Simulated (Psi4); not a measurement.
# BBrH (SMILES [BH]Br) at UCCSD/6-31G(d) (Cartesian functions, sweep point 4)

Aim: the energy of BBrH. The job is set up through a Python script.

Program for the calculation: Psi4 1.11.

## 1. The system as given

BBrH has 3 atoms, charge 0, and is taken as a doublet. SMILES: `[BH]Br`. The coordinates come from a PBE0-D4/def2-TZVP relaxation.

Bond lengths: B1–Br2 1.868 Å, B1–H3 1.193 Å. Angles: Br2–B1–H3 123.6°.

## 2. The energy at UCCSD/6-31G(d) (Cartesian functions, sweep point 4)

Input file bbrh.py:

```python
import psi4

psi4.set_memory('1600 MB')
psi4.set_num_threads(1)
psi4.set_output_file('psi4.out', False)

mol = psi4.geometry("""
0 2
B     -0.094500    -0.523000    -0.115700
Br     1.181000     0.563200     0.709800
H     -1.097400    -0.105000    -0.607300
symmetry c1
""")

psi4.set_options({
    'basis': '6-31G*',
    'reference': 'uhf',
    'scf_type': 'pk',
    'num_frozen_docc': 10,
    'scf_initial_accelerator': 'ediis',
})

e_tot, wfn = psi4.energy('ccsd', return_wfn=True)
print(f'total energy {e_tot:.8f} hartree = {e_tot * 27.211386:.5f} eV')
```

Launch:

```sh
$ python bbrh.py
```

psi4.out:

```text
Psi4 1.11 release

   => Loading Basis Set <=

    Name: 6-31G*
    Role: ORBITAL
    Keyword: BASIS

         ---------------------------------------------------------
                                   SCF
                              UHF Reference
                        1 Threads,   1525 MiB Core
         ---------------------------------------------------------

  ==> Geometry <==

    Molecular point group: c1
    Full point group: Cs

    Geometry (in Angstrom), charge = 0, multiplicity = 2:

[... 83 lines left out ...]
                        Total Energy        Delta E     RMS |[F,P]|
[... 6 lines left out ...]
   @UHF iter   5: -2597.32928643604237   -1.18401e-04   6.59953e-05 DIIS
[... 5 lines left out ...]
   @UHF iter  11: -2597.32931455046446   -2.66482e-10   4.94144e-08 DIIS
[... 8 lines left out ...]
   @S^2 Observed:                7.540624667E-01
[... 55 lines left out ...]
    One-Electron Energy =               -3731.4884666131856648
[... 48 lines left out ...]
 OEINTS: Overlap, kinetic, potential, dipole, and quadrupole integrals
[... 115 lines left out ...]
	Two-electron (BB) energy     =     30.14415970700978
[... 52 lines left out ...]
    Iterations converged.
[... 61 lines left out ...]
    SCF energy       (wfn)                    = -2597.329314550479921
    Reference energy (file100)                = -2597.329314550469917

    Opposite-spin MP2 correlation energy      =   -0.219170583724695
    Same-spin MP2 correlation energy          =   -0.098105733202427
    Singles MP2 correlation energy            =   -0.000000000000000
    MP2 correlation energy                    =   -0.317276316927122
      * MP2 total energy                      = -2597.646590867397208

    Opposite-spin CCSD correlation energy     =   -0.235488692526652
    Same-spin CCSD correlation energy         =   -0.091593840005599
    Singles CCSD correlation energy           =    0.000000000000000
    CCSD correlation energy                   =   -0.327082532532250
      * CCSD total energy                     = -2597.656397083002048
```

Standard output:

```text
total energy -2597.65639708 hartree = -70685.83092 eV
```

Run time: 14 s. Hardware: 1 thread of Intel Xeon Platinum 8488C (Sapphire Rapids), shared host; peak memory 0.23 GiB.

## 3. What came out

At UCCSD/6-31G* (Cartesian functions, sweep point 4), 10 core orbitals frozen:

| quantity | value |
| --- | --- |
| total energy | -2597.65640 Eh |
| HOMO energy (Hartree–Fock orbitals) (highest over α and β) | -9.41 eV |
| LUMO energy (Hartree–Fock orbitals) (lowest over α and β) | 1.71 eV |
| correlation energy (10 core orbitals frozen) | -327.1 mEh |
| ⟨S²⟩ | 0.754 |
| T1 diagnostic | 0.018 |
